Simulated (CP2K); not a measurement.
# C2H5AlF (SMILES [CH2][Al]([CH3])[F]): GFN2-xTB

Aim: energy and forces of C2H5AlF. 

The calculation is run with CP2K 2026.2.

### 1 The molecule

C2H5AlF has 9 atoms, charge 0, and is taken as a doublet. As SMILES, `[CH2][Al]([CH3])[F]`. The coordinates come from a PBE0-D4/def2-TZVP relaxation. This is one conformer, not always the lowest.

Bond lengths: C1–Al2 1.918 Å, Al2–C3 1.939 Å, Al2–F4 1.657 Å, C1–H5 1.088 Å, C1–H6 1.089 Å, C3–H7 1.094 Å, C3–H8 1.094 Å, C3–H9 1.093 Å. Some angles: C1–Al2–C3 125.9°, C1–Al2–F4 116.2°, C3–Al2–F4 117.9°, Al2–C1–H5 124.0°, Al2–C1–H6 123.9°, Al2–C3–H7 111.0°, Al2–C3–H8 110.9°, Al2–C3–H9 112.4°, H5–C1–H6 112.2°, H7–C3–H8 106.5°.

### 2 Energy and gradient at GFN2-xTB

File molecule.xyz:

```xyz
9

C     -0.686400     1.587500    -0.820000
Al    -0.112800    -0.228700    -0.596500
C      0.607100    -1.002300     1.029300
F     -0.253200    -1.209400    -1.924700
H     -1.086800     1.989200    -1.748800
H     -0.649000     2.336800    -0.031000
H     -0.009300    -1.839800     1.370600
H      1.611200    -1.403400     0.860100
H      0.667900    -0.276300     1.843700
```

File job.py:

```python
import numpy as np
from ase.io import read
from ase.calculators.cp2k import CP2K

atoms = read("molecule.xyz")
atoms.set_cell([10.7, 12.2, 11.8])
atoms.center()
template = """
&FORCE_EVAL
    METHOD QUICKSTEP
    &DFT
        CHARGE 0
        MULTIPLICITY 2
        SPIN_POLARIZED T
        # Quickstep
        &QS
            METHOD XTB
            EPS_DEFAULT 1.0E-10
            &XTB
                GFN_TYPE TBLITE
                &TBLITE
                    METHOD GFN2
                &END TBLITE
                CHECK_ATOMIC_CHARGES F
            &END XTB
        &END QS
        &POISSON
            PERIODIC NONE
            POISSON_SOLVER ANALYTIC
        &END POISSON
        &SCF
            SCF_GUESS ATOMIC
            EPS_SCF 1.0E-08
            MAX_SCF 96
            ADDED_MOS 8
            &DIAGONALIZATION
                ALGORITHM STANDARD
            &END DIAGONALIZATION
            &MIXING
                METHOD PULAY_MIXING
                ALPHA 0.4
            &END MIXING
        &END SCF
        # extra output
        &PRINT
            &MOMENTS
                PERIODIC F
                REFERENCE COM
                MAX_MOMENT 1
            &END MOMENTS
            &MO ON
                ENERGIES T
                OCCUPATION_NUMBERS T
                NDIGITS 6
                &EACH
                    QS_SCF 0
                &END EACH
                ADD_LAST NUMERIC
            &END MO
            &HIRSHFELD OFF
            &END HIRSHFELD
        &END PRINT
    &END DFT
    # atoms, cell and kinds
    &SUBSYS
    &END SUBSYS
&END FORCE_EVAL
"""
calculator = CP2K(command="cp2k.psmp -s", label="gas", inp=template, basis_set=None, basis_set_file=None, potential_file=None, pseudo_potential=None, xc=None, cutoff=None, max_scf=None, charge=None, uks=False,
            force_eval_method=None, print_level="LOW", poisson_solver=None, stress_tensor=False)
atoms.calc = calculator
print("E / eV:", round(atoms.get_potential_energy(), 6))
forces = atoms.get_forces()
print(np.array2string(forces, precision=5, suppress_small=True))
print("largest force / (eV/A): %.4f" % np.linalg.norm(forces, axis=1).max())
```

Launch:

```console
$ OMP_NUM_THREADS=1 python job.py
```

What it wrote:

```text
E / eV: -343.423087
[[-0.15034  0.50971 -0.02887]
 [-0.12852 -0.10755 -0.51041]
 [ 0.20138 -0.22803  0.448  ]
 [ 0.00319 -0.01308 -0.00106]
 [ 0.00757  0.02869  0.05015]
 [-0.02576 -0.0429  -0.12089]
 [ 0.06957 -0.02028  0.07631]
 [ 0.00327 -0.03984  0.09772]
 [ 0.01965 -0.08671 -0.01093]]
largest force / (eV/A): 0.5415
```

gas.out:

```text
CP2K| version string:                                       CP2K version 2026.2
 CP2K| Input file name                                                   gas.inp

[... 19 lines left out ...]
 *** WARNING in qs_kind_types.F:2330 :: Information provided in the input ***
[... 74 lines left out ...]
  Step     Update method      Time    Convergence         Total energy    Change
[... 25 lines left out ...]
  Repulsive potential energy:                                   0.12454579840637
[... 2 lines left out ...]
  Non-self consistent dispersion energy:                        0.00000356984077
[... 4 lines left out ...]
  Total energy:                                               -12.62056678212250
[... 3 lines left out ...]
 TB_DIPOLE| Ref. Point [Bohr]       9.40633608      10.52119818      10.02133373
[... 2 lines left out ...]
 TB_DIPOLE| Derivative [a.u.]       0.00000000       0.00000000       0.00000000
[... 49 lines left out ...]
 -------------------------------------------------------------------------------
```

It took 3.6 s on 1 thread of AMD EPYC 7R43 (Zen 3), shared host; peak memory 0.18 GiB.

### 3 Outcome

Level: GFN2-xTB.

| quantity | value |
| --- | --- |
| total energy | -12.62057 Eh |
| dipole moment (from atomic charges alone) | 2.10 D |
| HOMO energy (highest over α and β) | -10.13 eV |
| LUMO energy (lowest over α and β) | -9.00 eV |

**Reading.** The dipole comes from point charges on the atoms alone, without atomic dipoles, so it is partial.
